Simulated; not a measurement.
# One input on several machines: PBE0, C8O16 (carbon dioxide cluster)

The runs below are of the program on an Arm Neoverse N1 node (56 of its 64 cores, memory capped at 64 GiB); a node with four NVIDIA GB300 Max-Q cards and 144 Grace (Neoverse V2) cores; a node with four NVIDIA GB200 cards and 144 Grace (Neoverse V2) cores; a node with eight NVIDIA H100 80GB cards and 96 AMD EPYC 7R13 cores; an Intel Xeon 6975P-C node (Granite Rapids, 96 cores, 192 hardware threads, 360 GiB), one at a time and with no other job on the machine; times are wall-clock times from launch to exit. Times and memory are rounded to two significant figures, and ratios are formed from the unrounded values. A row is a single run, so small differences between rows aren't established. System services beside the runs took up to 4 cores (rounded up). Runs with a thread on every core shared the cores with them. Precision is the program's default, which can work at lower precision in parts of a run. Card memory is the largest of readings taken every 0.4 s, so short peaks can be missed, and it isn't given for runs under about 3 s. It shows what a run took, which needn't be the least that it can run in: the program holds more work at once where threads and free memory allow. The program fits or factors the two-electron integrals of a Gaussian basis by default. It has two schemes, and a run can build a set of factors by either or by both: the log gives each set's size, with a bound on the integrals' error for one scheme and none for the other.

Commands are shown without the flags for output files and display.

| Quantity | Value |
| --- | --- |
| atoms | 24 |
| electrons | 176 |
| basis | def2-tzvpp |
| basis functions | 744 |
| integral factors (in one run; the count can differ a little by machine) | 3856 (no error bound) |

Input used:

```yaml
crystal:
  periodic: [false, false, false]
  atoms:
    - { symbol: C, position_ang: [0.0000, 0.0000, 0.0000] }
    - { symbol: O, position_ang: [-1.0586, 0.0800, -0.4676] }
    - { symbol: O, position_ang: [1.0586, -0.0800, 0.4676] }
    # ... 20 more atoms, left out here ...
    - { symbol: O, position_ang: [4.5154, 3.7481, 3.8173] }
basis:
  gaussian: { orbitals: def2-tzvpp }
hamiltonian: { xc: pbe0 }
```

| machine share | command | wall time | stage clocks | outside them | CPU time | SCF iterations | threads | host memory (GiB) | fullest card (GiB) | remarks |
| --- | --- | --- | --- | --- | --- | --- | --- | --- | --- | --- |
| 1 × GB200 | dft run input.yaml --backend cuda --devices 1 | 3.1 s | 2.5 s | 0.66 s | 2.4 min | 20 | 144 | 1.3 | 11 |  |
| 1 × GB300 | dft run input.yaml --backend cuda --devices 1 | 6.2 s | 5.5 s | 0.74 s | 3.2 min | 20 | 144 | 3.5 | 5.0 |  |
| 1 × H100 | dft run input.yaml --backend cuda --devices 1 | 3.3 s | 2.1 s | 1.2 s | 67 s | 20 | 96 | 1.3 | 11 |  |
| 96 threads, EPYC 7R13 | dft run input.yaml --backend cpu | 7.8 s | 7.5 s | 0.26 s | 9.0 min | 20 | 96 | 5.7 |  |  |
| 96 threads, Xeon 6975P-C | dft run input.yaml --backend cpu | 4.0 s | 3.8 s | 0.14 s | 4.9 min | 20 | 96 | 5.7 |  | workers unbound |

The stage clocks are the program's own; these runs have one, the mean-field stage. The mean-field stage is one clock over all work up to the reference state: integrals, SCF, the wait for a card to open. Outside lie the rest of start-up and exit.

SCF iterations count the mean-field evaluations that the program logged over all starts and steps, those after a first convergence included.

«workers unbound»: the program didn't bind its workers to cores in this run.

The logs of these runs don't tell the arithmetic, which the program chooses by machine, so the machines needn't compute or store alike.

The runs on cards also kept host threads busy (see the CPU time), so differences between cards can come from their hosts too.

Among these rows the slowest by wall time (96 threads, EPYC 7R13) takes 2.5 times as long as the fastest (1 × GB200). Up to 37 % of a wall time lies outside the stage clocks (1 × H100), so the wall times show the speed at the clocked work only in part. On the stage clocks alone the slowest (96 threads, EPYC 7R13) takes 3.6 times as long as the fastest (1 × H100).

The gap on the stage clocks between 1 × GB300 and 1 × H100 (5.5 s against 2.1 s) wasn't traced. By the logs the two held 3.1 GiB and 9.6 GiB for the integral factors and their scratch space; the logs don't say why these differ.

**Question.** How long does the same input take on 56 threads, Neoverse N1 (taskset -c 8-63 dft run input.yaml --backend cpu --max-ram 64GiB)?

**Answer.** 9.1 s, in 20 SCF iterations, 1.2 times the time on 96 threads, EPYC 7R13; peak host memory 5.4 GiB.
